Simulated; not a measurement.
# A Si vacancy in alpha-quartz SiO2, 71 atoms, charge −4, part 3 of 3

PAW. The steps go on from the part before.

### 4 Elastic band between the two sites

in.yaml

```yaml
crystal:
  lattice:
    - [9.901639, 0.000000, 0.000000]
    - [-4.950819, 8.575071, 0.000000]
    - [0.000000, 0.000000, 10.885880]
  atoms:
    - { symbol: Si, position: [0.248462, 0.017133, 0.185133] }
    - { symbol: Si, position: [0.213919, 0.024280, 0.675311] }
    - { symbol: Si, position: [0.223833, 0.492379, 0.169299] }
    - { symbol: Si, position: [0.243579, 0.530955, 0.648161] }
    - { symbol: Si, position: [0.726789, 0.989290, 0.174159] }
    - { symbol: Si, position: [0.739828, 0.997383, 0.667748] }
    - { symbol: Si, position: [0.739820, 0.489551, 0.162512] }
    - { symbol: Si, position: [0.737876, 0.473286, 0.649130] }
    - { symbol: Si, position: [0.024505, 0.213799, 0.323966] }
    - { symbol: Si, position: [0.017179, 0.248495, 0.814152] }
    - { symbol: Si, position: [0.997652, 0.739785, 0.331582] }
    - { symbol: Si, position: [0.989293, 0.726508, 0.825077] }
    - { symbol: Si, position: [0.531119, 0.243521, 0.351119] }
    - { symbol: Si, position: [0.492466, 0.223570, 0.830054] }
    - { symbol: Si, position: [0.473675, 0.737908, 0.350085] }
    - { symbol: Si, position: [0.489514, 0.739688, 0.836819] }
    - { symbol: Si, position: [0.277119, 0.276999, 0.999590] }
    - { symbol: Si, position: [0.255573, 0.765611, 0.007384] }
    - { symbol: Si, position: [0.254841, 0.792459, 0.514785] }
    - { symbol: Si, position: [0.765797, 0.255595, 0.991939] }
    - { symbol: Si, position: [0.792546, 0.254516, 0.484436] }
    - { symbol: Si, position: [0.748931, 0.748861, 0.999612] }
    - { symbol: Si, position: [0.742705, 0.742473, 0.499692] }
    - { symbol: O, position: [0.228103, 0.134610, 0.093542] }
    - { symbol: O, position: [0.178066, 0.159165, 0.665393] }
    - { symbol: O, position: [0.187553, 0.614244, 0.096294] }
    - { symbol: O, position: [0.203774, 0.677547, 0.633559] }
    - { symbol: O, position: [0.717037, 0.125717, 0.098911] }
    - { symbol: O, position: [0.712509, 0.121772, 0.592724] }
    - { symbol: O, position: [0.697413, 0.613413, 0.101630] }
    - { symbol: O, position: [0.704032, 0.606749, 0.597660] }
    - { symbol: O, position: [0.384716, 0.084232, 0.286695] }
    - { symbol: O, position: [0.352152, 0.059361, 0.782056] }
    - { symbol: O, position: [0.342218, 0.587231, 0.278681] }
    - { symbol: O, position: [0.358313, 0.584665, 0.772939] }
    - { symbol: O, position: [0.859925, 0.058783, 0.275943] }
    - { symbol: O, position: [0.878690, 0.079584, 0.766723] }
    - { symbol: O, position: [0.882846, 0.579380, 0.258839] }
    - { symbol: O, position: [0.865764, 0.561413, 0.762716] }
    - { symbol: O, position: [0.521469, 0.317844, 0.473355] }
    - { symbol: O, position: [0.434052, 0.311578, 0.925995] }
    - { symbol: O, position: [0.416672, 0.825944, 0.445847] }
    - { symbol: O, position: [0.418931, 0.798493, 0.945649] }
    - { symbol: O, position: [0.956600, 0.270358, 0.442225] }
    - { symbol: O, position: [0.919922, 0.295327, 0.914978] }
    - { symbol: O, position: [0.898352, 0.780831, 0.425438] }
    - { symbol: O, position: [0.904449, 0.776532, 0.930865] }
    - { symbol: O, position: [0.159459, 0.178015, 0.333813] }
    - { symbol: O, position: [0.134831, 0.228177, 0.905571] }
    - { symbol: O, position: [0.122236, 0.712544, 0.406381] }
    - { symbol: O, position: [0.125679, 0.716701, 0.900399] }
    - { symbol: O, position: [0.677727, 0.203663, 0.365604] }
    - { symbol: O, position: [0.614387, 0.187351, 0.903051] }
    - { symbol: O, position: [0.607189, 0.704139, 0.401580] }
    - { symbol: O, position: [0.613415, 0.697307, 0.897666] }
    - { symbol: O, position: [0.059590, 0.352131, 0.217341] }
    - { symbol: O, position: [0.084224, 0.384573, 0.712480] }
    - { symbol: O, position: [0.079533, 0.878695, 0.232601] }
    - { symbol: O, position: [0.058921, 0.859635, 0.723292] }
    - { symbol: O, position: [0.584792, 0.358401, 0.226413] }
    - { symbol: O, position: [0.587290, 0.341831, 0.720614] }
    - { symbol: O, position: [0.561668, 0.865782, 0.236506] }
    - { symbol: O, position: [0.579367, 0.882690, 0.740468] }
    - { symbol: O, position: [0.311661, 0.433834, 0.073371] }
    - { symbol: O, position: [0.318027, 0.521230, 0.526022] }
    - { symbol: O, position: [0.295170, 0.919683, 0.084361] }
    - { symbol: O, position: [0.270658, 0.956455, 0.557099] }
    - { symbol: O, position: [0.798555, 0.418892, 0.053692] }
    - { symbol: O, position: [0.826058, 0.416324, 0.553463] }
    - { symbol: O, position: [0.776763, 0.904461, 0.068327] }
    - { symbol: O, position: [0.781082, 0.898018, 0.574127] }
  symmetry: { detect: false }
kpoints:
  mp_grid: { grid: [1, 1, 1], shift: [0.25, 0.25, 0.25] }
hamiltonian:
  xc: pbesol
total_charge: -4
scf:
  occupations: { method: fermi_dirac, width: 0.01 }
neb:
  images: 5
  f_tol: 0.06
  max_iterations: 90
  relax_end_points: true
  final_atoms:
    - { symbol: Si, position: [0.248462, 0.017133, 0.185133] }
    - { symbol: Si, position: [0.213919, 0.024280, 0.675311] }
    - { symbol: Si, position: [0.223833, 0.492379, 0.169299] }
    - { symbol: Si, position: [0.264640, 0.264640, 0.500000] }
    - { symbol: Si, position: [0.726789, 0.989290, 0.174159] }
    - { symbol: Si, position: [0.739828, 0.997383, 0.667748] }
    - { symbol: Si, position: [0.739820, 0.489551, 0.162512] }
    - { symbol: Si, position: [0.737876, 0.473286, 0.649130] }
    - { symbol: Si, position: [0.024505, 0.213799, 0.323966] }
    - { symbol: Si, position: [0.017179, 0.248495, 0.814152] }
    - { symbol: Si, position: [0.997652, 0.739785, 0.331582] }
    - { symbol: Si, position: [0.989293, 0.726508, 0.825077] }
    - { symbol: Si, position: [0.531119, 0.243521, 0.351119] }
    - { symbol: Si, position: [0.492466, 0.223570, 0.830054] }
    - { symbol: Si, position: [0.473675, 0.737908, 0.350085] }
    - { symbol: Si, position: [0.489514, 0.739688, 0.836819] }
    - { symbol: Si, position: [0.277119, 0.276999, 0.999590] }
    - { symbol: Si, position: [0.255573, 0.765611, 0.007384] }
    - { symbol: Si, position: [0.254841, 0.792459, 0.514785] }
    - { symbol: Si, position: [0.765797, 0.255595, 0.991939] }
    - { symbol: Si, position: [0.792546, 0.254516, 0.484436] }
    - { symbol: Si, position: [0.748931, 0.748861, 0.999612] }
    - { symbol: Si, position: [0.742705, 0.742473, 0.499692] }
    - { symbol: O, position: [0.228103, 0.134610, 0.093542] }
    - { symbol: O, position: [0.178066, 0.159165, 0.665393] }
    - { symbol: O, position: [0.187553, 0.614244, 0.096294] }
    - { symbol: O, position: [0.203774, 0.677547, 0.633559] }
    - { symbol: O, position: [0.717037, 0.125717, 0.098911] }
    - { symbol: O, position: [0.712509, 0.121772, 0.592724] }
    - { symbol: O, position: [0.697413, 0.613413, 0.101630] }
    - { symbol: O, position: [0.704032, 0.606749, 0.597660] }
    - { symbol: O, position: [0.384716, 0.084232, 0.286695] }
    - { symbol: O, position: [0.352152, 0.059361, 0.782056] }
    - { symbol: O, position: [0.342218, 0.587231, 0.278681] }
    - { symbol: O, position: [0.358313, 0.584665, 0.772939] }
    - { symbol: O, position: [0.859925, 0.058783, 0.275943] }
    - { symbol: O, position: [0.878690, 0.079584, 0.766723] }
    - { symbol: O, position: [0.882846, 0.579380, 0.258839] }
    - { symbol: O, position: [0.865764, 0.561413, 0.762716] }
    - { symbol: O, position: [0.521469, 0.317844, 0.473355] }
    - { symbol: O, position: [0.434052, 0.311578, 0.925995] }
    - { symbol: O, position: [0.416672, 0.825944, 0.445847] }
    - { symbol: O, position: [0.418931, 0.798493, 0.945649] }
    - { symbol: O, position: [0.956600, 0.270358, 0.442225] }
    - { symbol: O, position: [0.919922, 0.295327, 0.914978] }
    - { symbol: O, position: [0.898352, 0.780831, 0.425438] }
    - { symbol: O, position: [0.904449, 0.776532, 0.930865] }
    - { symbol: O, position: [0.159459, 0.178015, 0.333813] }
    - { symbol: O, position: [0.134831, 0.228177, 0.905571] }
    - { symbol: O, position: [0.122236, 0.712544, 0.406381] }
    - { symbol: O, position: [0.125679, 0.716701, 0.900399] }
    - { symbol: O, position: [0.677727, 0.203663, 0.365604] }
    - { symbol: O, position: [0.614387, 0.187351, 0.903051] }
    - { symbol: O, position: [0.607189, 0.704139, 0.401580] }
    - { symbol: O, position: [0.613415, 0.697307, 0.897666] }
    - { symbol: O, position: [0.059590, 0.352131, 0.217341] }
    - { symbol: O, position: [0.084224, 0.384573, 0.712480] }
    - { symbol: O, position: [0.079533, 0.878695, 0.232601] }
    - { symbol: O, position: [0.058921, 0.859635, 0.723292] }
    - { symbol: O, position: [0.584792, 0.358401, 0.226413] }
    - { symbol: O, position: [0.587290, 0.341831, 0.720614] }
    - { symbol: O, position: [0.561668, 0.865782, 0.236506] }
    - { symbol: O, position: [0.579367, 0.882690, 0.740468] }
    - { symbol: O, position: [0.311661, 0.433834, 0.073371] }
    - { symbol: O, position: [0.318027, 0.521230, 0.526022] }
    - { symbol: O, position: [0.295170, 0.919683, 0.084361] }
    - { symbol: O, position: [0.270658, 0.956455, 0.557099] }
    - { symbol: O, position: [0.798555, 0.418892, 0.053692] }
    - { symbol: O, position: [0.826058, 0.416324, 0.553463] }
    - { symbol: O, position: [0.776763, 0.904461, 0.068327] }
    - { symbol: O, position: [0.781082, 0.898018, 0.574127] }
```

On the command line:

```bash
$ dft run in.yaml --threads 4 --pin off --max-ram 61750MiB --runs-dir r --events-out ev --progress --plain --backend cuda --devices 0, --max-vram 37GiB
```

The program printed:

```text
Pseudopotentials: kind: paw
Functional definition: PBEsol
  exchange = pbesol_x
  correlation = pbesol_c
parallel-image band execution: 3 concurrent image workers
NEB image 0
Crystal: 71 atoms, lattice volume = 924.290 Å³
Basis set: ecut = 420 eV, 18049 PW (Γ), exchange–correlation on 144×144×150 points (8 copies of the dense FFT grid, shifted against one another)
Bands: 263, of which v1, the nominal top of the filled ones, is band 192 counted from 1 (191 counted from 0)
Symmetry: 1 space group operations
k-points: 1
Non-local potential: Si, projectors of the file, l = 0: 2, l = 1: 2, l = 2: 2
Non-local potential: O, projectors of the file, l = 0: 2, l = 1: 2, l = 2: 1
PAW form: soft (Blöchl's): semilocal exchange-correlation on the pseudo side does not see the compensation charge
PAW frozen core: Si, regenerated for the run's functional, and the local potential with it (the file was generated under x = pbe(κ = 0.804, μ = 0.2195149727645171), c = pbe(β = 0.06672455060314922))
PAW frozen core: O, regenerated for the run's functional, and the local potential with it (the file was generated under x = pbe(κ = 0.804, μ = 0.2195149727645171), c = pbe(β = 0.06672455060314922))
PAW one-centre angular grid: Si, 110 points (default); XC on 64 Gauss nodes
PAW one-centre angular grid: O, 110 points (default); XC on 64 Gauss nodes
Initial density: superposition of atomic densities (neutral atoms scaled as one to the charged cell's electrons: chi_scale 0, normalization atom), corrected by the library's trained network
Initial wavefunctions: pseudopotential atomic-orbital guess
Functional: x = pbesol(κ = 0.804, μ = 0.12345679012345678), c = pbesol(β = 0.046)
SCF iter   1: F=—  HF=-41268.823354 eV  |F-HF|=—  |Δ(HF+E_count)|=         —  Δρ=3.33e-2  dr2=9.50e0  ethr=1.77e-3  ⟨swp⟩=7.0  Hψ=1279  notcnv=0  defer=37
preconditioner: auto → Resta (q_TF=auto, 2.357 Å⁻¹)  ε∞=3.2  [insulator: Δε(μ)=5.437 eV  Ē_g=16.153 eV  σ=0.010 eV  W_gap=1.00  n_scr=212 (ndim 8)  ℏωp=23.9 eV  f_vac=0.133  D(μ)=0.00/eV (n_scr^D=0)  ε∞_Penn≈3.2]
SCF iter   2: F=—  HF=-41266.030484 eV  |F-HF|=—  |Δ(HF+E_count)|=    2.79e0  Δρ=7.88e-3  dr2=6.20e-1  ethr=1.77e-3  ⟨swp⟩=2.0  Hψ=451  notcnv=0  defer=67
SCF iter   3: F=—  HF=-41265.888952 eV  |F-HF|=—  |Δ(HF+E_count)|=   1.42e-1  Δρ=3.19e-3  dr2=2.43e-1  ethr=1.61e-4  ⟨swp⟩=2.0  Hψ=455  notcnv=0  defer=67
SCF iter   4: F=—  HF=-41265.820536 eV  |F-HF|=—  |Δ(HF+E_count)|=   6.84e-2  Δρ=3.13e-3  dr2=7.51e-2  ethr=6.32e-5  ⟨swp⟩=3.0  Hψ=351  notcnv=0  defer=67
SCF iter   5: F=—  HF=-41265.804171 eV  |F-HF|=—  |Δ(HF+E_count)|=   1.64e-2  Δρ=6.30e-4  dr2=3.37e-3  ethr=1.95e-5  ⟨swp⟩=2.0  Hψ=455  notcnv=0  defer=67
SCF iter   6: F=—  HF=-41265.806808 eV  |F-HF|=—  |Δ(HF+E_count)|=   2.64e-3  Δρ=1.76e-4  dr2=2.71e-4  ethr=8.76e-7  ⟨swp⟩=2.0  Hψ=348  notcnv=0  defer=67
SCF iter   7: F=—  HF=-41265.806617 eV  |F-HF|=—  |Δ(HF+E_count)|=   1.91e-4  Δρ=9.28e-5  dr2=6.47e-5  ethr=7.07e-8  ⟨swp⟩=2.0  Hψ=369  notcnv=0  defer=67
SCF iter   8: F=—  HF=-41265.808019 eV  |F-HF|=—  |Δ(HF+E_count)|=   1.40e-3  Δρ=2.16e-5  dr2=5.07e-6  ethr=1.69e-8  ⟨swp⟩=2.0  Hψ=350  notcnv=0  defer=67
SCF iter   9: F=—  HF=-41265.808029 eV  |F-HF|=—  |Δ(HF+E_count)|=   9.89e-6  Δρ=1.94e-5  dr2=3.00e-6  ethr=1.32e-9  ⟨swp⟩=3.0  Hψ=371  notcnv=0  defer=67
SCF iter  10: F=—  HF=-41265.808029 eV  |F-HF|=—  |Δ(HF+E_count)|=   2.35e-8  Δρ=3.71e-6  dr2=1.31e-7  ethr=7.81e-10  ⟨swp⟩=2.0  Hψ=344  notcnv=0  defer=67
SCF iter  11: F=-41265.808029 eV  HF=-41265.808029 eV  |F-HF|=1.60e-8  |Δ(HF+E_count)|=   1.94e-7  Δρ=2.46e-6  dr2=4.37e-8  ethr=2.60e-11  ⟨swp⟩=4.0  Hψ=799  notcnv=0
SCF 1 converged in 11 iterations: F = -41265.808029 eV  dr2 = 4.37e-8
NSCF: frozen V_eff on 1 k-points
NEB image 6
[... 9 lines left out ...]
NSCF: frozen V_eff on 1 k-points
NEB end point (image 0): max|allowed force component| = 1.335e-2 eV/Å (the criterion of neb.relax_end_points is 1.200e-2)
NEB end point (image 6): max|allowed force component| = 4.577e0 eV/Å (the criterion of neb.relax_end_points is 1.200e-2)
NEB image 0, for its relaxation
[... 2 lines left out ...]
[... from here the SCF cycle lines were not kept, up to the last twenty ...]
[... 1 line left out ...]
NEB image 0, for its relaxation
NEB image 0
[... 1 line left out ...]
NSCF: frozen V_eff on 1 k-points
NEB end point (image 0): relaxed in 7 SCF iterations, 0.000061 eV lower, largest move of an atom 0.001 Å; not tested for a saddle point
NEB image 6, for its relaxation
[... 1 line left out ...]
NEB image 6, for its relaxation
[... 1 line left out ...]
NEB image 6, for its relaxation
[... 2 lines left out ...]
NEB image 6, for its relaxation
[... 1 line left out ...]
NEB image 6, for its relaxation
[... 1 line left out ...]
NEB image 6, for its relaxation
[... 1 line left out ...]
NEB image 6, for its relaxation
[... 1 line left out ...]
NEB image 6, for its relaxation
[... 1 line left out ...]
NEB image 6, for its relaxation
[... 1 line left out ...]
NEB image 6, for its relaxation
[... 1 line left out ...]
NEB image 6, for its relaxation
[... 1 line left out ...]
NEB image 6, for its relaxation
[... 1 line left out ...]
NEB image 6, for its relaxation
[... 1 line left out ...]
NEB image 6
NSCF: frozen V_eff on 1 k-points
NEB end point (image 6): relaxed in 139 SCF iterations, 12.764085 eV lower, largest move of an atom 0.969 Å; not tested for a saddle point
NEB image 1
[... 1 line left out ...]
NEB image 2
[... 1 line left out ...]
NEB image 3
[... 1 line left out ...]
NEB image 4
[... 1 line left out ...]
NEB image 5
[... from here on, the SCF cycles and remarks between the steps are left out, and one step in 5 is shown ...]
NEB iter   1: max|band force component| = 1.375e2 eV/Å  barrier→ = 39.4566 eV  barrier← = 39.4514 eV  Δτ_max = 0.2000 Å  (115 SCF iters)
NEB iter   2: max|band force component| = 1.873e1 eV/Å  barrier→ = 6.8424 eV  barrier← = 6.8372 eV  Δτ_max = 0.2000 Å  (53 SCF iters)
NEB iter   5: max|band force component| = 2.711e0 eV/Å  barrier→ = 1.9236 eV  barrier← = 1.9184 eV  Δτ_max = 0.2000 Å  (44 SCF iters)
NEB iter  10: max|band force component| = 9.878e-1 eV/Å  barrier→ = 1.2660 eV  barrier← = 1.2608 eV  Δτ_max = 0.0996 Å  (45 SCF iters)
NEB iter  15: max|band force component| = 6.652e-1 eV/Å  barrier→ = 1.2280 eV  barrier← = 1.2227 eV  CI = image 4  Δτ_max = 0.0998 Å  (41 SCF iters)
NEB iter  20: max|band force component| = 4.608e-1 eV/Å  barrier→ = 1.3670 eV  barrier← = 1.3618 eV  CI = image 4  Δτ_max = 0.0991 Å  (43 SCF iters)
NEB iter  25: max|band force component| = 1.408e-1 eV/Å  barrier→ = 1.1943 eV  barrier← = 1.1891 eV  CI = image 4  Δτ_max = 0.0625 Å  (38 SCF iters)
NEB iter  30: max|band force component| = 2.606e-1 eV/Å  barrier→ = 1.1432 eV  barrier← = 1.1380 eV  CI = image 4  Δτ_max = 0.0312 Å  (41 SCF iters)
NEB iter  35: max|band force component| = 3.793e-1 eV/Å  barrier→ = 1.1181 eV  barrier← = 1.1129 eV  CI = image 4  Δτ_max = 0.0312 Å  (40 SCF iters)
NEB iter  40: max|band force component| = 8.529e-2 eV/Å  barrier→ = 1.0765 eV  barrier← = 1.0713 eV  CI = image 4  Δτ_max = 0.0620 Å  (37 SCF iters)
NEB iter  45: max|band force component| = 1.963e-1 eV/Å  barrier→ = 1.0042 eV  barrier← = 0.9990 eV  CI = image 4  Δτ_max = 0.1122 Å  (37 SCF iters)
NEB iter  50: max|band force component| = 1.186e-1 eV/Å  barrier→ = 0.9614 eV  barrier← = 0.9562 eV  CI = image 4  Δτ_max = 0.0582 Å  (37 SCF iters)
NEB iter  55: max|band force component| = 7.477e-1 eV/Å  barrier→ = 1.0838 eV  barrier← = 1.0786 eV  CI = image 4  Δτ_max = 0.1356 Å  (42 SCF iters)
NEB iter  60: max|band force component| = 5.150e-1 eV/Å  barrier→ = 1.0081 eV  barrier← = 1.0029 eV  CI = image 3  Δτ_max = 0.1341 Å  (38 SCF iters)
NEB iter  65: max|band force component| = 1.311e-1 eV/Å  barrier→ = 0.9674 eV  barrier← = 0.9622 eV  CI = image 3  Δτ_max = 0.0607 Å  (39 SCF iters)
NEB iter  70: max|band force component| = 6.886e-1 eV/Å  barrier→ = 1.5021 eV  barrier← = 1.4969 eV  CI = image 1  Δτ_max = 0.1996 Å  (41 SCF iters)
NEB iter  75: max|band force component| = 1.673e-1 eV/Å  barrier→ = 1.2809 eV  barrier← = 1.2757 eV  CI = image 1  Δτ_max = 0.0383 Å  (42 SCF iters)
NEB iter  80: max|band force component| = 2.301e-1 eV/Å  barrier→ = 1.2522 eV  barrier← = 1.2470 eV  CI = image 1  Δτ_max = 0.0501 Å  (40 SCF iters)
NEB iter  85: max|band force component| = 3.757e-1 eV/Å  barrier→ = 1.2412 eV  barrier← = 1.2360 eV  CI = image 1  Δτ_max = 0.1005 Å  (42 SCF iters)
NEB iter  90: max|band force component| = 6.651e-2 eV/Å  barrier→ = 1.2373 eV  barrier← = 1.2321 eV  CI = image 1  Δτ_max = 0.1950 Å  (37 SCF iters)
Step failed. What follows is not a result of the run: it is the report of the last solve that finished, which converged after 7 SCF iterations.
Free energy (F): -41265.603383 eV
Harris-Foulkes:  -41265.603383 eV  (|F-HF|=3.20e-8)
Internal energy: -41265.603383 eV  (E = F + TS)
E sigma→0 (E₀):  -41265.603383 eV
Fermi energy:    6.342698 eV
--- Per-component energies (eV) ---
  E_band       = -1743.917936
  E_kinetic    = 9612.808685
  E_local      = -24020.346469  (includes V_loc(G=0)·N_el)
  E_nonlocal   = 2890.078819
  E_hartree    = 8624.058664
  E_xc         = -4813.445504
  E_vxc        = -5641.267572  (∫ρ·V_xc dr)
  E_paw        = -18842.287023  (= ΣΔE_a)
  E_vpaw       = -1833.441734  (= ΣTr[D̂ρ^β])
  E_aug_tail   = 0.123632  (compensation charges beyond the density's cutoff)
  E_ewald      = -14719.013901
  E_core_change = 2.419715  (= ΣΔE_core)
  E_smearing   = -0.000000  (= −TS)
  E_closure    = 0.000000  (closes the sum)
  E_deformation_potential = -45.622843  (in the stress; not in F)
  Σ components = -41265.603383   (vs F -41265.603383, Δ=0.00e0)
--- Forces (eV/Å), atoms counted from 1 ---
  atom   1  Si    -0.02070882     0.01241143    -0.01354114
  atom   2  Si    -0.00164579     0.02748717    -0.03169216
[... 1 atom left out ...]
  atom   4  Si     0.15817092     0.02341253    -0.16742711
[... 4 atoms left out ...]
  atom   9  Si    -0.01183811     0.03078004    -0.01696286
[... 3 atoms left out ...]
  atom  13  Si    -0.02594951     0.01349029     0.02145826
[... 11 atoms left out ...]
  atom  25  O      0.00921969    -0.02192399    -0.05785453
[... 14 atoms left out ...]
  atom  40  O     -0.06900367    -0.05575230    -0.00454335
[... 3 atoms left out ...]
  atom  44  O     -0.00533761    -0.02531463    -0.00786719
[... 3 atoms left out ...]
  atom  48  O      0.05141135    -0.02261368    -0.10171397
[... 16 atoms left out ...]
  atom  65  O      0.09113318    -0.00072722    -0.06077370
[... 6 atoms left out ...]
  max |Σ_I F_I| component: 4.10e-5 eV/Å
--- Band table (eV) ---
[... 1 line left out ...]
End of that report.
Error: NEB band did not converge after 90 iterations, 2 of which met `neb.f_tol` and sent the band, or an image, back on the path (`neb.climbing`): max|band force component| = 6.65e-2 eV/Å (threshold 6.0e-2); raise `neb.max_iterations` in a new run, which can start from the last band evaluated (`neb.initial_path`, with `crystal.atoms` and `neb.final_atoms` set to its first and last images), add im [...]
a run's events are kept only if it was started with --events-out <file>, and are in that file
```

It took 9 min on 1 × NVIDIA H100 80GB HBM3 with 4 threads of AMD EPYC 7R13, shared host.

The band did not converge, so it gives no barrier.

### 5 Outcome

What follows sums up all 3 parts.

```
             level        time  top filled to lowest empty (eV)
PBEsol, relaxation  29 s (GPU)                             4.21
             HSE06  28 s (GPU)                             5.97
```

```
     quantity                              value
   relaxation  10 recorded steps, 7.50 eV gained
largest shift                       0.94 Å (O65)
```

**In words.** The relaxation lowers the energy by 7.50 eV; the largest shift is 0.94 Å (O65). At the same k points, PBEsol gives a spacing 1.76 eV smaller than the 5.97 eV of HSE06. In a defect cell this spacing can involve defect levels, so it need not be the gap.
